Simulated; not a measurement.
# triplet GeH2Cl−: levels of theory compared

Wanted: a comparison of 6 runs (UHF/STO-3G, U-r2SCAN0/STO-3G, U-wB97M-V/STO-3G, U-wB97X/STO-3G, UPBE0/STO-3G, FCI/STO-3G) of triplet GeH2Cl−. 

The results are computed with an electronic-structure code.

6 further runs of the same task are left out: 5 that didn't finish, 1 set aside as unsound or not needed.

### 1 The structure to begin with

GeH2Cl−: 4 atoms, total charge -1, spin state triplet. As SMILES of the parent species, `[Cl][GeH2-]`. The shape comes from GFN2-xTB, which is rough for such elements, and wasn't checked as a minimum. That shape belongs to the parent species and isn't relaxed for this state.

Bond lengths: Cl1–Ge2 2.321 Å, Ge2–H3 1.756 Å, Ge2–H4 1.757 Å. Angles: Cl1–Ge2–H3 93.9°, Cl1–Ge2–H4 93.5°, H3–Ge2–H4 86.7°.

### 2 The energy at UHF/STO-3G (run 1)

Contents of input.yaml:

```yaml
crystal:
  periodic: [false, false, false]
  atoms:
    - {symbol: Cl, position_ang: [-1.566020, 0.389730, 1.014420]}
    - {symbol: Ge, position_ang: [0.036260, -0.806600, -0.163840]}
    - {symbol: H, position_ang: [0.151880, 0.384060, -1.448900]}
    - {symbol: H, position_ang: [1.377880, 0.032810, 0.598330]}
basis:
  gaussian:
    orbitals: STO-3G
total_charge: -1
magnetization:
  spin_polarized: true
  initial_magnetization: 2
hamiltonian:
  xc: hf
accuracy: high
```

Launch:

```console
$ dft run input.yaml --threads 1 --pin off --max-ram 2610MiB --events-out events.jsonl --progress --plain --runs-dir runs
```

The program printed:

```text
Warning: RAYON_NUM_THREADS=1 ignored (pool sized by the plan → 1); use --threads N
Functional definition: HF
  name "HF"
  exchange = exact_x
  correlation = 0
419 factors; integrals over basis functions are off by at most 4.7e-9 eV
mean field evaluation 1: about -68223.3578 eV, gradient 4.5e0 eV
mean field evaluation 2: about -68223.4411 eV, gradient 4.5e0 eV
mean field evaluation 4: about -68223.8911 eV, gradient 7.3e-1 eV
mean field evaluation 8: about -68223.9294 eV, gradient 7.1e-4 eV
mean field -68223.92866843 eV, -2507.1831347250 hartree, gradient 2.7e-8 eV, S^2 2.007884; 0 other end points of the search recorded, 0 dependent functions left out
reference -68223.92866843 eV, -2507.1831347250 hartree; 27, 25 occupied and 2, 4 virtual orbitals, 419 factors
Total energy: -68223.92866843 eV, -2507.1831347250 hartree
```

Wall time 0.32 s (1 thread of Arm Neoverse V1, shared host).

### 3 A single-point energy at U-r2SCAN0/STO-3G (run 2)

Contents of job.yaml:

```yaml
crystal:
  periodic: [false, false, false]
  atoms:
    - {symbol: Cl, position_ang: [-1.566020, 0.389730, 1.014420]}
    - {symbol: Ge, position_ang: [0.036260, -0.806600, -0.163840]}
    - {symbol: H, position_ang: [0.151880, 0.384060, -1.448900]}
    - {symbol: H, position_ang: [1.377880, 0.032810, 0.598330]}
basis:
  gaussian:
    orbitals: STO-3G
hamiltonian:
  xc: {name: r2SCAN0}
accuracy: high
total_charge: -1
magnetization:
  spin_polarized: true
  initial_magnetization: 2
```

Launch:

```console
$ dft run job.yaml --threads 1 --pin off --max-ram 2610MiB --events-out events.jsonl --progress --plain --runs-dir runs
```

The program printed:

```text
Warning: RAYON_NUM_THREADS=1 ignored (pool sized by the plan → 1); use --threads N
Functional definition: r2SCAN0
  name "r2SCAN0"
  parameter a = 0.25
  parameter k0 = 0.174
  parameter k1 = 0.065
  parameter a1 = 4.9479
  exchange = (1 - a)*r2scan_x(k0 = k0, k1 = k1, a1 = a1) + a*exact_x
  correlation = r2scan_c
419 factors; integrals over basis functions are off by at most 4.7e-9 eV
mean field evaluation 1: about -68271.9851 eV, gradient 2.6e1 eV
mean field evaluation 2: about -68268.6564 eV, gradient 3.0e1 eV
mean field evaluation 4: about -68280.2978 eV, gradient 4.3e0 eV
mean field evaluation 8: about -68280.6142 eV, gradient 7.5e-1 eV
mean field evaluation 16: about -68280.6277 eV, gradient 5.1e-2 eV
mean field evaluation 32: about -68280.6282 eV, gradient 2.3e-4 eV
mean field evaluation 64: about -68280.6102 eV, gradient 6.6e-1 eV
mean field -68280.62821363 eV, -2509.2668045789 hartree, gradient 6.5e-8 eV, S^2 2.002146; 6 other end points of the search recorded, 0 dependent functions left out
reference -68280.62821421 eV, -2509.2668046001 hartree; 27, 25 occupied and 2, 4 virtual orbitals, 419 factors
Total energy: -68280.62821421 eV, -2509.2668046001 hartree
```

It took 15 s on 1 thread of Arm Neoverse V1, shared host; peak memory 0.23 GiB.

Runs 3 to 5 aren't shown in full; the table further down has their settings and results.

### 4 A single-point energy at FCI/STO-3G (run 6)

Contents of input.yaml:

```yaml
basis:
  gaussian: {orbitals: STO-3G}
crystal:
  periodic: [false, false, false]
  atoms:
    - {symbol: Cl, position_ang: [-1.566020, 0.389730, 1.014420]}
    - {symbol: Ge, position_ang: [0.036260, -0.806600, -0.163840]}
    - {symbol: H, position_ang: [0.151880, 0.384060, -1.448900]}
    - {symbol: H, position_ang: [1.377880, 0.032810, 0.598330]}
magnetization: {spin_polarized: true, initial_magnetization: 2}
accuracy: high
total_charge: -1
correlation: {method: fci, frozen_orbitals: {Cl: 5, Ge: 9, H: 0}}
```

Launch:

```console
$ dft run input.yaml --threads 1 --pin off --max-ram 2610MiB --events-out events.jsonl --progress --plain --runs-dir runs
```

The program printed:

```text
Warning: RAYON_NUM_THREADS=1 ignored (pool sized by the plan → 1); use --threads N
Functional definition: HF
  name "HF"
  exchange = exact_x
  correlation = 0
419 factors; integrals over basis functions are off by at most 4.7e-9 eV
mean field evaluation 1: about -68223.3578 eV, gradient 4.5e0 eV
mean field evaluation 2: about -68223.4411 eV, gradient 4.5e0 eV
mean field evaluation 4: about -68223.8911 eV, gradient 7.3e-1 eV
mean field evaluation 8: about -68223.9294 eV, gradient 7.1e-4 eV
mean field -68223.92866843 eV, -2507.1831347250 hartree, gradient 2.7e-8 eV, S^2 2.007884; 0 other end points of the search recorded, 0 dependent functions left out
mean field evaluation 16: about -68223.8231 eV, gradient 3.7e-1 eV
14 core orbitals not correlated: weight in the atoms' cores, before any rotation towards them, 1.000 or more for the frozen orbitals, at most 0.000 for the correlated occupied ones
reference -68223.90048465 eV, -2507.1820989902 hartree; 13, 11 occupied and 2, 4 virtual orbitals, 419 factors
state -68225.35476787 eV, -2507.2355429129 hartree
Total energy: -68225.35476787 eV, -2507.2355429129 hartree
```

Wall time 1 s (1 thread of Arm Neoverse V1, shared host).

### 5 All runs side by side

| run | level | frozen core orbitals | energy (Eh) | ⟨S²⟩ | wall time |
| --- | --- | --- | --- | --- | --- |
| 1 | UHF/STO-3G | – | -2507.183135 | 2.008 | 0.32 s |
| 2 | U-r2SCAN0/STO-3G | – | -2509.266805 | 2.002 | 15 s |
| 3 | U-wB97M-V/STO-3G | – | -2509.255076 | 2.001 | 39 s |
| 4 | U-wB97X/STO-3G | – | -2509.208457 | 2.002 | 49 s |
| 5 | UPBE0/STO-3G | – | -2508.799747 | 2.001 | 6.3 s |
| 6 | FCI/STO-3G | 14 | -2507.235543 | – | 1 s |

### 6 Summary of results

| quantity | value |
| --- | --- |
| run 6: total energy | -2507.23554 Eh |
| run 6: correlation energy (14 core orbitals frozen) | -53.4 mEh |

Against full CI in this basis: UHF +52.4 mEh. Totals of different functionals can't be ranked against each other. In runs 1, 2, 3, 4, 5, 6 the basis is minimal, so the values are rough. All runs together took 1.8 min, the longest 49 s.
